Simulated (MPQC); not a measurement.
# One shape, several levels: SbClF (SMILES [F][Sb][Cl])

We compute a comparison of 3 runs (UHF/STO-3G, UHF/3-21G, UBLYP/STO-3G) of SbClF. 

The calculation is run with MPQC 2.3.1.

1 further run of the same task is left out (set aside as unsound or not needed).

## (1) The structure to begin with

SbClF: 3 atoms, total charge 0, spin state doublet. SMILES: `[F][Sb][Cl]`. The coordinates come from a PBE0-D4/def2-TZVP relaxation.

Bond lengths: F1–Sb2 1.911 Å, Sb2–Cl3 2.329 Å. Angles: F1–Sb2–Cl3 96.7°.

## (2) Energy and gradient at UHF/STO-3G (run 1)

Contents of mol.in:

```
molecule<Molecule>: (
    symmetry = c1
    unit = angstrom
    { atoms geometry } = {
        F  [ -0.878700     1.231800    -0.347600 ]
        Sb [ -0.600900    -0.658300    -0.367200 ]
        Cl [ 1.468700    -0.638200     0.701500 ]
    }
)
basis<GaussianBasisSet>: (
    name = "STO-3G"
    molecule = $:molecule
    basisdir = "."
    puream = yes
)
mpqc: (
    checkpoint = no
    savestate = no
    restart = no
    do_energy = yes
    do_gradient = yes
    optimize = no
    mole<UHF>: (
        molecule = $:molecule
        basis = $:basis
        total_charge = 0
        multiplicity = 2
        memory = 1000000000
        print_evals = yes
        maxiter = 120
        value_accuracy = 1e-08
    )
)
```

The basis set STO-3G is read from a file made from the Basis Set Exchange's data (not shown).

Command:

```
$ mpqc mol.in > mol.out
```

The program printed:

```text
MPQC: Massively Parallel Quantum Chemistry
[...]
  USCF::init: total charge = 0
[...]
  iter     1 energy = -6801.3307043302 delta = 5.16015e-01
[...]
  <S^2>      = 0.759337
  total scf energy = -6804.0127429724
[...]
Value of the MolecularEnergy: -6804.0127429724
  Gradient of the MolecularEnergy:
      1   -0.0063171213
      2    0.0032811909
      3   -0.0029740999
      4    0.0158083964
      5    0.0021397921
      6    0.0083342408
      7   -0.0094912751
      8   -0.0054209830
      9   -0.0053601409
  Function Parameters:
    value_accuracy    = 8.463695e-09 (1.000000e-08) (computed)
[...]
      symmetry = c1
[...]
      nbasis = 41
[...]
    nalpha = 39
    nbeta = 38
[...]
```

Run time: 1.3 s. Hardware: 1 thread of AMD EPYC 7B13 (Zen 3), shared host.

## (3) Energy and forces at UHF/3-21G (run 2)

Contents of mol.in:

```
% ClFSb
molecule<Molecule>: (
   symmetry = c1
   unit = bohr
   { atoms geometry } = {
      F  [ -1.66050235     2.32776464    -0.65686880 ]
      Sb [ -1.13553643    -1.24400671    -0.69390743 ]
      Cl [ 2.77544076    -1.20602321     1.32564288 ]
   }
)
basis<GaussianBasisSet>: (
   name = "3-21G"
   molecule = $:molecule
   basisdir = "."
   puream = yes
)
mpqc: (
   checkpoint = no
   savestate = no
   restart = no
   do_energy = yes
   do_gradient = yes
   optimize = no
   mole<UHF>: (
      molecule = $:molecule
      basis = $:basis
      total_charge = 0
      multiplicity = 2
      memory = 1000000000
      print_evals = yes
      maxiter = 120
      value_accuracy = 1e-08
   )
)
```

The basis set 3-21G is read from a file made from the Basis Set Exchange's data (not shown).

Command:

```
$ mpqc mol.in > mol.out
```

The program printed:

```text
MPQC: Massively Parallel Quantum Chemistry
[...]
  USCF::init: total charge = 0
[...]
  iter     1 energy = -6833.9427038501 delta = 3.63815e-01
[...]
  <S^2>      = 0.754531
  total scf energy = -6841.9189624441
[...]
Value of the MolecularEnergy: -6841.9189624441
  Gradient of the MolecularEnergy:
      1   -0.0018276933
      2    0.0109927985
      3    0.0000046920
      4    0.0379558666
      5   -0.0104482938
      6    0.0186678528
      7   -0.0361281733
      8   -0.0005445047
      9   -0.0186725448
  Function Parameters:
    value_accuracy    = 8.213661e-09 (1.000000e-08) (computed)
[...]
      symmetry = c1
[...]
      nbasis = 53
[...]
    nalpha = 39
    nbeta = 38
[...]
```

Run time: 4.5 s. Hardware: 1 thread of AMD EPYC 7B13 (Zen 3), shared host; peak memory 0.14 GiB.

## (4) Energy and gradient at UBLYP/STO-3G (run 3)

Contents of job.in:

```
molecule<Molecule>: (
   symmetry = c1
   unit = angstrom
   { atoms geometry } = {
      F  [ -0.878700     1.231800    -0.347600 ]
      Sb [ -0.600900    -0.658300    -0.367200 ]
      Cl [ 1.468700    -0.638200     0.701500 ]
   }
)
basis<GaussianBasisSet>: (
   name = "STO-3G"
   molecule = $:molecule
   basisdir = "."
   puream = yes
)
mpqc: (
   checkpoint = no
   savestate = no
   restart = no
   do_energy = yes
   do_gradient = yes
   optimize = no
   mole<UKS>: (
      molecule = $:molecule
      basis = $:basis
      total_charge = 0
      multiplicity = 2
      memory = 1000000000
      print_evals = yes
      maxiter = 120
      value_accuracy = 1e-08
      functional<StdDenFunctional>: ( name = "BLYP" )
      integrator<RadialAngularIntegrator>: ( grid = xfine )
   )
)
```

The basis set STO-3G is read from a file made from the Basis Set Exchange's data (not shown).

Command:

```
$ mpqc -o job.out job.in
```

The program printed:

```text
MPQC: Massively Parallel Quantum Chemistry
[...]
  USCF::init: total charge = 0
[...]
  WARNING: BeckeIntegrationWeight usually uses the atomic maximum
           probability radius, however this is not available for
[...]
  Integrated electron density error = -0.000288707833
  iter     1 energy = -6804.4164184269 delta = 5.16015e-01
[...]
  Integrated electron density error = -0.000004338208
  iter    28 energy = -6806.8206668295 delta = 3.81752e-08
  Integrated electron density error = -0.000004338211
  iter    29 energy = -6806.8206668295 delta = 2.05922e-08
  Integrated electron density error = -0.000004338210
  iter    30 energy = -6806.8206668292 delta = 1.58619e-08
[...]
  <S^2>      = 0.750408
  total scf energy = -6806.8206668292
[...]
  Integrated electron density error = -0.000004338264
  Total Gradient:
[...]
Value of the MolecularEnergy: -6806.8206668292
  Gradient of the MolecularEnergy:
      1   -0.0011597528
      2   -0.0195649236
      3   -0.0022134938
      4    0.0267475735
      5    0.0235030046
      6    0.0156862704
      7   -0.0255878206
      8   -0.0039380810
      9   -0.0134727766
  Unrestricted Kohn-Sham (UKS) Parameters:
    Function Parameters:
[...]
        symmetry = c1
[...]
        nbasis = 41
[...]
      nalpha = 39
      nbeta = 38
[...]
```

It took 28 s on 1 thread of AMD EPYC 7B13 (Zen 3), shared host.

## (5) Overview of the runs

| run | level | integration grid | energy (Eh) | ⟨S²⟩ | largest force (eV/Å) | wall time |
| --- | --- | --- | --- | --- | --- | --- |
| 1 | UHF/STO-3G | – | -6804.012743 | 0.759 | 0.926 | 1.3 s |
| 2 | UHF/3-21G | – | -6841.918962 | 0.755 | 2.240 | 4.5 s |
| 3 | UBLYP/STO-3G | xfine | -6806.820667 | 0.750 | 2.001 | 28 s |

## (6) What came out

| quantity | value |
| --- | --- |
| run 3: total energy | -6806.82067 Eh |
| run 3: ⟨S²⟩ | 0.750 |
| run 3: largest force on an atom | 2.001 eV/Å |

**Reading.** In runs 1, 3 the basis is minimal, so the values are rough. In runs 1, 2, 3 relativity is left out where basis or elements ask for it. All runs together took 34 s, the longest 28 s.
